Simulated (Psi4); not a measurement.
# M06-2X/cc-pVDZ run of C2F4O (trifluoroacetyl fluoride)

Aim: the vertical ionisation energy of C2F4O (trifluoroacetyl fluoride) at M06-2X/cc-pVDZ, from 2 runs. Input form: a Python script.

The calculation is run with Psi4 1.11.

### 1 Starting point

The species is C2F4O (7 atoms), meant as a singlet with charge 0. As SMILES, `O=C(F)C(F)(F)F`. The coordinates come from a PBE0-D4/def2-TZVP relaxation.

Bond lengths: O1–C2 1.172 Å, C2–F3 1.326 Å, C2–C4 1.542 Å, C4–F5 1.330 Å, C4–F6 1.330 Å, C4–F7 1.318 Å. Angles: O1–C2–F3 124.0°, O1–C2–C4 126.4°, F3–C2–C4 109.5°, C2–C4–F5 109.8°, C2–C4–F6 109.8°, C2–C4–F7 110.2°, F5–C4–F6 108.7°, F5–C4–F7 109.1°, F6–C4–F7 109.1°.

### 2 The energy at M06-2X/cc-pVDZ

c2f4o.py

```python
import psi4

psi4.set_memory(2200000000)
psi4.set_num_threads(1)
psi4.core.set_output_file('run.log', False)

mol = psi4.geometry("""
0 1
O      2.00533957    -2.63837892     1.32496258
C      0.16814783    -1.50820932     0.82231432
F     -2.14831625    -2.26957997     1.39813277
C      0.03429853     1.04284536    -0.57908767
F     -1.31880207     0.79041575    -2.68103004
F     -1.06642914     2.76198591     0.88596030
F      2.32578043     1.82092120    -1.17127115
units au
symmetry c1
""")

psi4.set_options({
    'puream': True,
    'e_convergence': 1e-09,
    'd_convergence': 1e-08,
    'scf_type': 'pk',
    'dft_radial_points': 99,
    'dft_spherical_points': 590,
})

E, wfn = psi4.energy('m06-2x/cc-pVDZ', return_wfn=True)
psi4.oeprop(wfn, 'QUADRUPOLE', 'DIPOLE', 'LOWDIN_CHARGES', title='M06-2X')
print(f'm06-2x/cc-pVDZ energy: {E:.10f} Eh')
```

Started as:

```console
$ python c2f4o.py
```

run.log (excerpt; [...] marks lines left out):

```text
[...]
  Running in c1 symmetry.
[...]
  Nuclear repulsion =  336.982269640956758
[...]
  Multiplicity = 1
[...]
  Nalpha       = 28
  Nbeta        = 28
[...]
    Number of basis functions: 98
[...]
   @RKS iter   1:  -550.51111997359510   -2.43406e-01   6.63485e-03 DIIS/ADIIS
[...]
   @RKS iter  13:  -550.66312218056726   -1.59162e-12   7.53232e-09 DIIS
[...]
    Orbital Energies [Eh]
    ---------------------
    Doubly Occupied:
       1A    -25.323003     2A    -25.321957     3A    -25.321511
       4A    -25.321502     5A    -19.703306     6A    -10.836273
       7A    -10.759465     8A     -1.504873     9A     -1.439085
      10A     -1.408730    11A     -1.407123    12A     -1.249175
      13A     -0.888995    14A     -0.782589    15A     -0.729117
      16A     -0.724397    17A     -0.715055    18A     -0.633287
      19A     -0.620287    20A     -0.596766    21A     -0.590959
      22A     -0.589773    23A     -0.556584    24A     -0.554140
      25A     -0.534076    26A     -0.508321    27A     -0.491775
      28A     -0.421816
[...]
  @RKS Final Energy:  -550.66312218056726
   => Energetics <=
    Nuclear Repulsion Energy =            336.9822696409567584
    One-Electron Energy =               -1431.8503333575356464
    Two-Electron Energy =                 573.5910207073259244
    DFT Exchange-Correlation Energy =     -29.3860791713142611
    Empirical Dispersion Energy =           0.0000000000000000
    VV10 Nonlocal Energy =                  0.0000000000000000
    Total Energy =                       -550.6631221805672567
[...]
 Multipole Moments:
 ------------------------------------------------------------------------------------
     Multipole            Electronic (a.u.)      Nuclear  (a.u.)        Total (a.u.)
 ------------------------------------------------------------------------------------
 L = 1.  Multiply by 2.5417464519 to convert [e a0] to [Debye]
 Dipole X            :         -1.1611639            0.9793085           -0.1818554
 Dipole Y            :          1.5065370           -1.3638575            0.1426796
 Dipole Z            :         -0.7557868            0.6885256           -0.0672613
 Magnitude           :                                                    0.2407341
 L = 2.  Multiply by 1.3450342976 to convert [e a0^2] to [Debye ang]
 Quadrupole XX       :       -176.4696671          148.3522880          -28.1173791
 Quadrupole XY       :         -1.7882580            2.6373638            0.8491058
[...]
```

On the terminal:

```text
m06-2x/cc-pVDZ energy: -550.6631221806 Eh
```

It took 26 s on 1 thread of Intel Xeon 6975P-C (Granite Rapids), shared host; peak memory 1.1 GiB.

### 3 The doublet cation: energy and gradient at UM06-2X/cc-pVDZ

run.py

```python
import psi4

psi4.set_memory('2200 MB')
psi4.set_num_threads(1)
psi4.set_output_file('psi4.out', False)

mol = psi4.geometry("""
1 2
O      1.061180    -1.396170     0.701140
C      0.088980    -0.798110     0.435150
F     -1.136840    -1.201010     0.739860
C      0.018150     0.551850    -0.306440
F     -0.697880     0.418270    -1.418740
F     -0.564330     1.461580     0.468830
F      1.230750     0.963590    -0.619810
units angstrom
symmetry c1
""")

options = {'basis': 'cc-pVDZ', 'reference': 'uks', 'puream': True, 'e_convergence': 1e-09, 'd_convergence': 1e-08, 'scf_type': 'pk', 'dft_radial_points': 99, 'dft_spherical_points': 590, 'maxiter': 100}
psi4.set_options(options)

result, w = psi4.gradient('m06-2x', return_wfn=True)
print('gradient / Eh bohr^-1')
print(result.np.round(6))
print(f'energy = {w.energy():.10f} Eh')
```

Started as:

```console
$ python run.py
```

psi4.out (excerpt; [...] marks lines left out):

```text
[...]
  Running in c1 symmetry.
[...]
  Nuclear repulsion =  336.982269552340540
[...]
  Multiplicity = 2
[...]
  Nalpha       = 28
  Nbeta        = 27
[...]
    Number of basis functions: 98
[...]
   @UKS iter   1:  -550.00240152067204    2.65312e-01   6.72770e-03 DIIS/ADIIS
[...]
   @UKS iter  17:  -550.18911322483336   -8.52651e-12   8.02646e-09 DIIS
[...]
   @S^2 Observed:                7.598135399E-01
[...]
  @UKS Final Energy:  -550.18911322483336
   => Energetics <=
    Nuclear Repulsion Energy =            336.9822695523405400
    One-Electron Energy =               -1416.2852933228959955
    Two-Electron Energy =                 558.2586168085734926
    DFT Exchange-Correlation Energy =     -29.1447062628513969
    Empirical Dispersion Energy =           0.0000000000000000
    VV10 Nonlocal Energy =                  0.0000000000000000
    Total Energy =                       -550.1891132248333633
[...]
 Multipole Moments:
 ------------------------------------------------------------------------------------
     Multipole            Electronic (a.u.)      Nuclear  (a.u.)        Total (a.u.)
 ------------------------------------------------------------------------------------
 L = 1.  Multiply by 2.5417464519 to convert [e a0] to [Debye]
 Dipole X            :         -0.6337628            0.9793085            0.3455457
 Dipole Y            :          0.1810369           -1.3638575           -1.1828206
 Dipole Z            :         -0.0580167            0.6885256            0.6305089
 Magnitude           :                                                    1.3841993
[...]
  -Total Gradient:
     Atom            X                  Y                   Z
    ------   -----------------  -----------------  -----------------
       1       -0.042546820265     0.018562995363    -0.007424920333
       2        0.102520405196     0.020982795684    -0.018463024275
       3       -0.044375770644    -0.010578757026     0.008810361646
       4       -0.006413159144    -0.094060788762     0.052408244564
       5       -0.009860404042     0.017843730305    -0.026121876711
       6       -0.008002007996     0.032143244480    -0.000244648495
       7        0.008711362695     0.015126360767    -0.008976556969
[...]
```

The script printed:

```text
gradient / Eh bohr^-1
[[-0.042547  0.018563 -0.007425]
 [ 0.10252   0.020983 -0.018463]
 [-0.044376 -0.010579  0.00881 ]
 [-0.006413 -0.094061  0.052408]
 [-0.00986   0.017844 -0.026122]
 [-0.008002  0.032143 -0.000245]
 [ 0.008711  0.015126 -0.008977]]
energy = -550.1891132248 Eh
```

It took 56 s on 1 thread of Intel Xeon 6975P-C (Granite Rapids), shared host; peak memory 1.1 GiB.

### 4 Summary of results

Level: M06-2X/cc-pVDZ.

| quantity | value |
| --- | --- |
| singlet C2F4O: total energy | -550.66312 Eh |
| singlet C2F4O: dipole moment | 0.61 D |
| singlet C2F4O: HOMO energy | -11.48 eV |
| singlet C2F4O: LUMO energy | -0.30 eV |
| singlet C2F4O: HOMO–LUMO gap | 11.18 eV |
| doublet cation: total energy | -550.18911 Eh |
| doublet cation: HOMO energy (highest over α and β) | -20.51 eV |
| doublet cation: LUMO energy (lowest over α and β) | -14.37 eV |
| doublet cation: ⟨S²⟩ | 0.760 |
| doublet cation: largest force on an atom | 5.547 eV/Å |
| vertical ionisation energy (to the doublet cation) | 12.898 eV |

The vertical ionisation energy comes to 12.90 eV (297 kcal/mol). −ε(HOMO) before ionisation, 11.48 eV, is 1.42 eV below this ionisation energy.
